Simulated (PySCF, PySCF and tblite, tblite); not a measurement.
# C6H9F: a path driven as ring inversion, and NMR exchange, part 2 of 2

PySCF and tblite. Atoms count from 0.

### Step 8. Shieldings, saddle of leg 1: BHandHLYP/pcSseg-1

Job settings and geometry (Å):

```
{"job": {"kind": "nmr", "xc": "BHandHLYP", "basis": "pcSseg-1", "pop": false}, "charge": 0, "multiplicity": 1}
C      2.220903    -0.328742     0.082247
C      0.940046    -0.100727    -0.137440
C      0.248839     1.231571    -0.058671
C     -1.210129     0.915289     0.302396
C     -1.398181    -0.597210     0.106065
F     -1.628040    -1.197448     1.332853
C     -0.094026    -1.132915    -0.486292
H      2.901648     0.465568     0.336375
H      2.642031    -1.316658     0.009049
H      0.721218     1.890658     0.667753
H      0.301912     1.719842    -1.035531
H     -1.411872     1.149971     1.347373
H     -1.910802     1.479043    -0.311461
H     -2.277135    -0.846916    -0.498064
H     -0.187817    -1.213960    -1.571774
H      0.141406    -2.117365    -0.084881
```

The program printed:

```text
coarse grid: 13184 points
cycle   1  E = -333.5446975465  dE =  1.125e+00  |g| = 5.473e-01  |ddm| = 3.519e+00
cycle   2  E = -333.5588476829  dE = -1.415e-02  |g| = 5.601e-01  |ddm| = 7.766e-01
cycle   3  E = -333.6074616644  dE = -4.861e-02  |g| = 5.565e-02  |ddm| = 3.926e-01
cycle   4  E = -333.6079305570  dE = -4.689e-04  |g| = 2.993e-02  |ddm| = 6.680e-02
cycle   5  E = -333.6081426233  dE = -2.121e-04  |g| = 5.646e-03  |ddm| = 3.181e-02
cycle   6  E = -333.6081493003  dE = -6.677e-06  |g| = 2.433e-03  |ddm| = 6.312e-03
final grid: 127200 points
cycle   7  E = -333.6493565273  dE = -1.899e-05  |g| = 4.606e-03  |ddm| = 1.961e-02
cycle   8  E = -333.6493543117  dE =  2.216e-06  |g| = 5.668e-03  |ddm| = 8.960e-03
cycle   9  E = -333.6493617153  dE = -7.404e-06  |g| = 3.471e-04  |ddm| = 4.805e-03
cycle  10  E = -333.6493617414  dE = -2.602e-08  |g| = 1.450e-04  |ddm| = 3.874e-04
cycle  11  E = -333.6493617465  dE = -5.119e-09  |g| = 1.786e-05  |ddm| = 1.457e-04
cycle  12  E = -333.6493617465  dE = -5.912e-11  |g| = 9.254e-06  |ddm| = 2.093e-05
converged SCF energy = -333.6493617465

GIAO shielding tensors (ppm)
atom      isotropic    diamagn.    paramagn.     s11        s22        s33       span
  0 C       72.223     250.331    -178.108    -41.399     97.777    160.291    201.690
  1 C       25.539     262.231    -236.693    -93.964     38.221    132.359    226.323
  2 C      152.625     245.273     -92.648    124.421    156.889    176.564     52.143
  3 C      150.188     247.403     -97.216    123.485    150.022    177.056     53.571
  4 C       90.044     241.297    -151.252     57.966     82.817    129.350     71.384
  5 F      366.987     474.185    -107.197    296.376    387.669    416.916    120.540
  6 C      141.865     245.942    -104.078    119.010    146.235    160.349     41.339
  7 H       26.605      30.427      -3.821     23.438     24.929     31.449      8.011
  8 H       26.613      30.434      -3.821     23.456     24.871     31.512      8.056
  9 H       29.303      30.523      -1.220     24.969     28.227     34.711      9.742
 10 H       29.501      29.870      -0.369     24.673     28.204     35.626     10.953
 11 H       29.632      29.516       0.117     25.293     28.551     35.052      9.759
 12 H       29.669      29.433       0.235     25.092     28.303     35.611     10.519
 13 H       26.742      29.222      -2.479     23.700     26.294     30.233      6.533
 14 H       29.371      30.083      -0.713     25.390     27.850     34.871      9.481
 15 H       29.171      30.352      -1.181     25.529     28.268     33.718      8.188
```

Run time: 20 s. Hardware: 1 thread of Intel Xeon Platinum 8488C, shared host; peak memory 0.82 GiB.

This run: HOMO -8.18 eV, LUMO 1.18 eV; dipole 1.99 D.

### Step 9. Shieldings, end: BHandHLYP/pcSseg-1

Job settings and geometry (Å):

```
{"job": {"kind": "nmr", "xc": "BHandHLYP", "basis": "pcSseg-1", "pop": false}, "charge": 0, "multiplicity": 1}
C      2.223712    -0.227988    -0.374422
C      0.932986    -0.097271    -0.129910
C      0.249683     1.153224     0.353735
C     -1.226946     0.936311     0.019759
C     -1.417699    -0.571114     0.168249
F     -1.634176    -0.881365     1.500433
C     -0.097727    -1.186162    -0.296370
H      2.909964     0.591108    -0.245273
H      2.646293    -1.160240    -0.708131
H      0.376450     1.232801     1.436571
H      0.659313     2.052984    -0.102806
H     -1.897351     1.486469     0.677806
H     -1.433196     1.218400    -1.013097
H     -2.293694    -0.956803    -0.364183
H     -0.169568    -1.490651    -1.341835
H      0.145063    -2.067894     0.297621
```

The program printed:

```text
coarse grid: 13184 points
cycle   1  E = -333.5479016969  dE =  1.136e+00  |g| = 5.446e-01  |ddm| = 3.495e+00
cycle   2  E = -333.5627683819  dE = -1.487e-02  |g| = 5.535e-01  |ddm| = 7.522e-01
cycle   3  E = -333.6101575913  dE = -4.739e-02  |g| = 5.628e-02  |ddm| = 3.872e-01
cycle   4  E = -333.6106354795  dE = -4.779e-04  |g| = 2.933e-02  |ddm| = 6.741e-02
cycle   5  E = -333.6108384154  dE = -2.029e-04  |g| = 5.487e-03  |ddm| = 3.167e-02
cycle   6  E = -333.6108446525  dE = -6.237e-06  |g| = 2.416e-03  |ddm| = 6.228e-03
final grid: 127200 points
cycle   7  E = -333.6525263204  dE = -1.927e-05  |g| = 4.527e-03  |ddm| = 1.736e-02
cycle   8  E = -333.6525241790  dE =  2.141e-06  |g| = 5.563e-03  |ddm| = 8.718e-03
cycle   9  E = -333.6525312603  dE = -7.081e-06  |g| = 3.384e-04  |ddm| = 4.750e-03
cycle  10  E = -333.6525312842  dE = -2.386e-08  |g| = 1.471e-04  |ddm| = 3.716e-04
cycle  11  E = -333.6525312895  dE = -5.296e-09  |g| = 2.137e-05  |ddm| = 1.339e-04
cycle  12  E = -333.6525312896  dE = -7.958e-11  |g| = 9.355e-06  |ddm| = 2.229e-05
converged SCF energy = -333.6525312896

GIAO shielding tensors (ppm)
atom      isotropic    diamagn.    paramagn.     s11        s22        s33       span
  0 C       71.868     250.352    -178.484    -46.337    100.470    161.470    207.808
  1 C       25.801     261.149    -235.348    -95.157     42.425    130.134    225.290
  2 C      153.008     244.935     -91.927    127.718    154.882    176.425     48.707
  3 C      149.404     247.862     -98.459    130.182    149.112    168.917     38.735
  4 C       89.649     242.105    -152.457     60.182     81.537    127.227     67.046
  5 F      385.370     475.128     -89.758    319.596    396.940    439.574    119.978
  6 C      144.329     246.441    -102.112    124.871    142.608    165.507     40.636
  7 H       26.484      30.406      -3.921     23.267     24.740     31.447      8.181
  8 H       26.599      30.384      -3.784     23.364     24.816     31.618      8.255
  9 H       29.070      29.870      -0.800     24.958     27.671     34.583      9.625
 10 H       29.487      30.404      -0.918     24.968     28.346     35.146     10.179
 11 H       29.735      29.266       0.469     25.865     27.466     35.874     10.008
 12 H       30.378      30.516      -0.138     26.119     28.332     36.682     10.563
 13 H       26.748      29.267      -2.520     23.344     26.348     30.551      7.207
 14 H       29.340      30.317      -0.977     24.970     28.307     34.743      9.773
 15 H       28.977      29.649      -0.672     24.970     28.131     33.830      8.860
```

Run time: 22 s. Hardware: 1 thread of Intel Xeon Platinum 8488C, shared host; peak memory 0.76 GiB.

Key values: HOMO -8.11 eV, LUMO 1.25 eV; dipole 1.78 D.

### Step 10. The path in numbers

Job settings and geometry (Å):

```
{"job": {"smiles": "C=C1CCC(F)C1", "charge": 0, "mult": 1, "motion": "ring", "what": "5-membered ring", "atoms": [1, 2, 3, 4, 6], "ring": [1, 2, 3, 4, 6], "study": "path", "level": {"kind": "nmr", "xc": "BHandHLYP", "basis": "pcSseg-1"}, "fields": [80, 90, 500], "first": 4, "seed": 884, "kind": "path"}, "charge": 0, "multiplicity": 1}
C      2.243498    -0.254411    -0.260089
C      0.938945    -0.097296    -0.129947
C      0.225434     1.223276     0.014658
C     -1.179952     0.855569     0.487262
C     -1.427787    -0.502305    -0.167592
F     -2.404225    -1.213685     0.497242
C     -0.074335    -1.210141    -0.098596
H      2.916390     0.585803    -0.260663
H      2.689865    -1.227643    -0.370624
H      0.738114     1.892984     0.704067
H      0.180185     1.717859    -0.959569
H     -1.197742     0.721597     1.570072
H     -1.931871     1.594480     0.216472
H     -1.782302    -0.397040    -1.199962
H      0.069539    -1.929673    -0.903870
H     -0.011357    -1.750432     0.849728
```

The program printed:

```text
stationary points (kcal/mol above the start)
  n  kind          group   xTB      DFT    lowest mode
  0  minimum      C1       0.00     0.00      62.8
  1  saddle       C1       1.40     1.20     -59.5
  2  minimum      C1       0.12    -0.87      52.3

GFN2-xTB energies: T/K, barrier G, reaction G (kcal/mol), k forward, k back (1/s)
 150.00     1.46     0.06    2.3e+10   2.83e+10
 200.00     1.56     0.06   8.29e+10   9.69e+10
 250.00     1.67     0.07    1.8e+11   2.05e+11
 298.15     1.80     0.07   2.97e+11   3.35e+11
 350.00     1.95     0.08   4.39e+11   4.91e+11
 400.00     2.12     0.09   5.81e+11   6.48e+11
 500.00     2.47     0.10   8.65e+11    9.6e+11

BHandHLYP/pcSseg-1 + D3(BJ) energies: T/K, barrier G, reaction G (kcal/mol), k forward, k back (1/s)
 150.00     1.27    -0.93   4.47e+10   1.99e+09
 200.00     1.36    -0.93   1.36e+11   1.32e+10
 250.00     1.47    -0.92   2.68e+11   4.17e+10
 298.15     1.60    -0.92   4.15e+11   8.81e+10
 350.00     1.76    -0.91   5.83e+11   1.57e+11
 400.00     1.92    -0.90   7.46e+11   2.39e+11
 500.00     2.27    -0.89   1.06e+12   4.33e+11
```

Barriers by level (kcal/mol; entropies in cal/(mol K)). Zero-point and thermal terms come from xTB in every row. ΔG‡ leaves symmetry out; the rate counts one path; effective ΔG‡, where given, is the barrier that would give that rate by Eyring's equation alone:

```csv
level,ΔE‡,with zero-point,ΔH‡,ΔS‡,ΔG‡ (298 K),ΔE of reaction,k at 298 K (1/s),effective ΔG‡
GFN2-xTB,1.40,1.35,0.88,-3.1,1.80,0.12,3e+11,1.80
BHandHLYP/pcSseg-1 + D3(BJ),1.20,1.15,0.68,-3.1,1.60,-0.87,4.2e+11,1.60
```

Sites that the driver pairs across this motion, and where their lines would merge (no couplings; faster rotations or exchange between molecules can average them sooner):

```csv
nucleus,sites: shielding (ppm),proton frequency (MHz),spread (Hz),coalescence (K),lines at 298 K
19F,F5: 394.3; F5 (end): 385.4,500,4197,below 40,–
13C,C1: 29.0; C1 (end): 25.8,500,407,below 40,–
1H,H12: 29.74; H12 (end): 30.38,500,320,below 40,–
13C,C2: 154.9; C2 (end): 153.0,500,238,below 40,–
13C,C4: 91.1; C4 (end): 89.6,500,177,below 40,–
13C,C3: 150.8; C3 (end): 149.4,500,175,below 40,–
1H,H14: 29.00; H14 (end): 29.34,500,169,below 40,–
13C,C0: 70.6; C0 (end): 71.9,500,165,below 40,–
```

Rows that set an atom against itself at the end compare its shielding in the two forms.

### Step 11. Results

The summary covers parts 1 to 2.

```
                             quantity                             value
barrier (BHandHLYP/pcSseg-1 + D3(BJ))  ΔE‡ 1.2, ΔG‡(298 K) 1.6 kcal/mol
                   barrier (GFN2-xTB)                  ΔE‡ 1.4 kcal/mol
                        rate at 298 K                       4.2e+11 s⁻¹
                      end of the path      -0.9 kcal/mol from the start
```

**Reading.** The barrier is 1.2 kcal/mol at the DFT level (xTB: 1.4); with thermal terms and the count of paths the DFT value gives a rate of 4.2e+11 s⁻¹ at 298 K. An error of 1.4 kcal/mol changes that rate tenfold.
